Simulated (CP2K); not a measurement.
# C2H2BN (SMILES B[C]C#N) at PM3

What is the energy difference between two shapes of C2H2BN at PM3? 

The results are computed with CP2K 2026.2.

2 further runs of the same task are left out: 1 that didn't finish, 1 set aside as unsound or not needed.

**1. The system as given**

C2H2BN: 6 atoms, total charge 0, spin state triplet. As SMILES, `B[C]C#N`. Geometry: relaxed at GFN2-xTB.

Bond lengths: B1–C2 1.467 Å, C2–C3 1.297 Å, C3–N4 1.187 Å, B1–H5 1.172 Å, B1–H6 1.173 Å. Angles: B1–C2–C3 179.7°, C2–C3–N4 179.9°, C2–B1–H5 120.4°, C2–B1–H6 120.3°, H5–B1–H6 119.3°.

**2. Energy and gradient at PM3**

File gas.inp:

```
&GLOBAL
 PROJECT gas
 RUN_TYPE ENERGY_FORCE
 PRINT_LEVEL MEDIUM
&END GLOBAL

&FORCE_EVAL
 METHOD Quickstep
 &DFT
  CHARGE 0
  MULTIPLICITY 3
  UKS T
  &QS
   METHOD PM3
   EPS_DEFAULT 1.0E-10
   &SE
    &COULOMB
     CUTOFF [angstrom] 50
     RC_RANGE [angstrom] 0
    &END COULOMB
    &EXCHANGE
     CUTOFF [angstrom] 50
     RC_RANGE [angstrom] 0
    &END EXCHANGE
   &END SE
  &END QS
  ! no periodic images
  &POISSON
   PERIODIC NONE
   POISSON_SOLVER ANALYTIC
  &END POISSON
  ! self-consistent field
  &SCF
   SCF_GUESS ATOMIC
   EPS_SCF 1.0E-06
   MAX_SCF 50
   &OT ON
    MINIMIZER DIIS
    PRECONDITIONER FULL_SINGLE_INVERSE
   &END OT
   &OUTER_SCF
    EPS_SCF 1.0E-06
    MAX_SCF 5
   &END OUTER_SCF
  &END SCF
  &PRINT
   &MOMENTS
    PERIODIC F
    REFERENCE COM
    MAX_MOMENT 1
   &END MOMENTS
   &MO_CUBES
    NLUMO 1
    NHOMO -1
    WRITE_CUBE F
   &END MO_CUBES
   &HIRSHFELD OFF
   &END HIRSHFELD
  &END PRINT
 &END DFT
 ! structure
 &SUBSYS
  ! box in angstrom
  &CELL
   ABC [angstrom] 10.4 12.1 9.9
   PERIODIC NONE
  &END CELL
  &COORD
   B     -0.573930     0.997560    -0.188130
   C      0.149480    -0.256980     0.044000
   C      0.788000    -1.365760     0.256030
   N      1.370220    -2.382130     0.449290
   H     -0.992760     1.252310    -1.252840
   H     -0.741000     1.755000     0.691650
  &END COORD
  &TOPOLOGY
   &CENTER_COORDINATES
   &END CENTER_COORDINATES
  &END TOPOLOGY
 &END SUBSYS
 &PRINT
  &FORCES ON
  &END FORCES
 &END PRINT
&END FORCE_EVAL
```

Run with:

```bash
OMP_NUM_THREADS=1 cp2k.psmp gas.inp > gas.out
```

Output (excerpt; [...] marks lines left out):

```text
CP2K| version string:                                       CP2K version 2026.2
[...]
 GLOBAL| Method name                                                        CP2K
[...]
 GLOBAL| Run type                                                   ENERGY_FORCE
[...]
                             - Atoms:                                          6
[...]
                             - Spherical basis functions:                     18
[...]
 Number of electrons:                                                         10
[...]
     1 OT DIIS     0.80E-01    0.1     0.17317965       -14.5319326762 -1.45E+01
[...]
    20 OT DIIS     0.80E-01    0.0     0.00000072       -17.7832935662 -5.25E-10
  *** SCF run converged in    20 steps ***
  Core-core repulsion energy [eV]:                            781.08916456183454
  Core Hamiltonian energy [eV]:                              -737.46242910452838
  Two-electron integral energy [eV]:                        -1055.06952584093210
  Electronic energy [eV]:                                   -1264.99719202499455
  Total energy [eV]:                                         -483.90802746315990
  Atomic reference energy [eV]:                               488.45443150269261
  Heat of formation [kcal/mol]:                               104.84257612344105
[...]
 SE_DIPOLE| Moment [Debye]          1.42895901      -2.49132189       0.46885564
 SE_DIPOLE| Derivative [a.u.]       0.00000000       0.00000000       0.00000000
 *** WARNING in qs_scf_post_se.F:140 :: Printing of MO cube files not ***
 *** implemented for Semi-Empirical method.                           ***
 ENERGY| Total FORCE_EVAL ( QS ) energy [hartree]            -17.783293566217903
 FORCES| Atomic forces [hartree/bohr]
 FORCES|   Atom     x               y               z               |f|
 FORCES|      1 -4.41712596E-03  7.70441594E-03 -1.04678133E-03   8.94230272E-03
 FORCES|      2 -7.91364942E-03  1.39117575E-02 -2.76090080E-03   1.62414722E-02
 FORCES|      3  7.28112475E-03 -1.28604661E-02  2.42813153E-03   1.49767215E-02
 FORCES|      4  1.11206194E-02 -1.92304907E-02  3.66666708E-03   2.25149816E-02
 FORCES|      5 -3.74306591E-03  3.94714121E-03 -6.36469122E-03   8.37255997E-03
 FORCES|      6 -2.32790288E-03  6.52764204E-03  4.07757474E-03   8.04088666E-03
 FORCES| Sum     5.55111512E-16  1.94289029E-16  1.24900090E-16
 FORCES| Total atomic force                                       6.01246248E-16
[...]
```

It took 5.1 s on 1 thread of AMD EPYC, shared host; peak memory 0.18 GiB.

**3. The distorted shape**

File mol.inp:

```
&GLOBAL
    PROJECT mol
    RUN_TYPE ENERGY_FORCE
    PRINT_LEVEL MEDIUM
&END

&FORCE_EVAL
    METHOD QS
    &DFT
        CHARGE 0
        MULTIPLICITY 3
        UKS T
        &QS
            METHOD PM3
            EPS_DEFAULT 1.0E-10
            &SE
                &COULOMB
                    CUTOFF [angstrom] 50
                    RC_RANGE [angstrom] 0
                &END
                &EXCHANGE
                    CUTOFF [angstrom] 50
                    RC_RANGE [angstrom] 0
                &END
            &END
        &END
        &POISSON
            PERIODIC NONE
            POISSON_SOLVER ANALYTIC
        &END
        &SCF
            SCF_GUESS ATOMIC
            EPS_SCF 1.0E-06
            MAX_SCF 50
            &OT ON
                MINIMIZER DIIS
                PRECONDITIONER FULL_SINGLE_INVERSE
            &END
            &OUTER_SCF
                EPS_SCF 1.0E-06
                MAX_SCF 5
            &END
        &END
        &PRINT
            &MOMENTS
                PERIODIC F
                REFERENCE COM
                MAX_MOMENT 1
            &END
            &MO_CUBES
                NLUMO 1
                NHOMO -1
                WRITE_CUBE F
            &END
            &HIRSHFELD OFF
            &END
        &END
    &END
    &SUBSYS
        &CELL
            ABC [angstrom] 10.4 12.2 10
            PERIODIC NONE
        &END
        &COORD
            B     -0.561142     0.976715    -0.181283
            C      0.161841    -0.252814     0.058881
            C      0.802575    -1.378971     0.254691
            N      1.382942    -2.364718     0.465536
            H     -1.003400     1.231821    -1.288891
            H     -0.742526     1.789407     0.685078
        &END
        &TOPOLOGY
            &CENTER_COORDINATES
            &END
        &END
    &END
    &PRINT
        &FORCES ON
        &END
    &END
&END
```

Run with:

```bash
OMP_NUM_THREADS=1 cp2k.psmp -i mol.inp -o mol.out
```

Output (excerpt; [...] marks lines left out):

```text
CP2K| version string:                                       CP2K version 2026.2
[...]
 GLOBAL| Method name                                                        CP2K
[...]
 GLOBAL| Run type                                                   ENERGY_FORCE
[...]
                             - Atoms:                                          6
[...]
                             - Spherical basis functions:                     18
[...]
 Number of electrons:                                                         10
[...]
     1 OT DIIS     0.80E-01    0.0     0.17362597       -14.5176316948 -1.45E+01
[...]
    17 OT DIIS     0.80E-01    0.0     0.00000092       -17.7811730595 -8.08E-10
  *** SCF run converged in    17 steps ***
  Core-core repulsion energy [eV]:                            782.30272647614618
  Core Hamiltonian energy [eV]:                              -737.99146393050535
  Two-electron integral energy [eV]:                        -1056.32317617438935
  Electronic energy [eV]:                                   -1266.15305201770002
  Total energy [eV]:                                         -483.85032554155390
  Atomic reference energy [eV]:                               488.45443150269261
  Heat of formation [kcal/mol]:                               106.17321415205484
[...]
 SE_DIPOLE| Moment [Debye]          1.39411207      -2.35279573       0.47196050
 SE_DIPOLE| Derivative [a.u.]       0.00000000       0.00000000       0.00000000
 *** WARNING in qs_scf_post_se.F:140 :: Printing of MO cube files not ***
 *** implemented for Semi-Empirical method.                           ***
 ENERGY| Total FORCE_EVAL ( QS ) energy [hartree]            -17.781173059581267
 FORCES| Atomic forces [hartree/bohr]
 FORCES|   Atom     x               y               z               |f|
 FORCES|      1 -2.04735168E-02  3.26707902E-02 -1.34484955E-02   4.08339008E-02
 FORCES|      2 -1.02572152E-03  1.38612296E-03 -2.57622658E-04   1.74350536E-03
 FORCES|      3 -1.28409362E-02  2.31348575E-02 -3.53250951E-03   2.66943795E-02
 FORCES|      4  3.01122180E-02 -5.23123625E-02  9.77676223E-03   6.11466600E-02
 FORCES|      5  3.97101378E-03 -1.44666389E-03  1.22371686E-02   1.29464313E-02
 FORCES|      6  2.56942721E-04 -3.43274423E-03 -4.77530322E-03   5.88670309E-03
 FORCES| Sum    -1.38777878E-17  2.22044605E-16  4.16333634E-17
 FORCES| Total atomic force                                       2.26339869E-16
[...]
```

It took 4.5 s on 1 thread of AMD EPYC, shared host; peak memory 0.18 GiB.

**4. What came out**

At PM3:

```
                                                  quantity           value
                                 first shape: total energy    -17.78329 Eh
                                first shape: dipole moment          2.91 D
    first shape: heat of formation at this unrelaxed shape  104.8 kcal/mol
                     first shape: largest force on an atom      1.158 eV/Å
                             distorted shape: total energy    -17.78117 Eh
                            distorted shape: dipole moment          2.78 D
distorted shape: heat of formation at this unrelaxed shape  106.2 kcal/mol
                 distorted shape: largest force on an atom      3.144 eV/Å
                    energy change with the atoms displaced        0.058 eV
```

What this shows: With the atoms displaced the energy rises by 0.06 eV (1.3 kcal/mol). The first shape isn't relaxed at this level, so the change isn't measured from a minimum. The largest force (first shape) is 1.16 eV/Å: the shape isn't a stationary point for this species at this level.
